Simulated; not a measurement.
# TiH2: the cost of one run

Method: DFT PBE, scalar-relativistic, plane waves, PAW.

The COD entry's cell or inner coordinates are ideal or old and differ from later refinements, so a difference from it is no clean test against experiment.

### Step 1. The starting structure

The structure is tetragonal, space group I4/mmm (No. 139). The conventional cell has a = 3.535 Å, b = 3.535 Å, c = 4.417 Å, α = 90.00°, β = 90.00°, γ = 90.00°. Zr (site symmetry 4/mmm) is surrounded by 8 H at 2.08 Å. H (site symmetry -4m2) has 4 Zr at 2.08 Å as nearest neighbours.

Structure file:

```xyz
3
Lattice="-1.7674 1.7674 2.2085 1.7674 -1.7674 2.2085 1.7674 1.7674 -2.2085" Properties=species:S:1:pos:R:3 pbc="T T T"
Zr    0.0000    0.0000    0.0000
H     0.0000    1.7674    1.1043
H     1.7674    0.0000    1.1043
```

This cell was relaxed beforehand with the same method: volume 9.20 Å³/atom, gap on the mesh none (metal).

### Step 2. Swap Zr → Ti

TiH2 starts from the relaxed positions of ZrH2, with all lengths scaled by 0.961, a guess from tabulated radii.

### Step 3. Probe: one point at the start (TiH2)

input.yaml reads:

```yaml
crystal:
  lattice:
    - [-1.6990963147, 1.6990963147, 2.1231552659]
    - [1.6990963147, -1.6990963147, 2.1231552659]
    - [1.6990963147, 1.6990963147, -2.1231552659]
  atoms:
    - { symbol: Ti, position: [0.0, 0.0, 0.0] }
    - { symbol: H, position: [0.75, 0.25, 0.5] }
    - { symbol: H, position: [0.25, 0.75, 0.5] }
basis:
  ecutwfc: 420
kpoints:
  mp_grid: { grid: [8, 8, 8] }
hamiltonian:
  xc: pbe
scf:
  occupations: { method: gaussian, width: 0.1 }
output:
  forces: true
  stress: true
  eigenvalues: true
```

**Question.** How long does this run take on 1 thread of an Arm CPU, shared host, and how much memory does it need?

About 1.3 s, with a peak of 0.28 GiB.
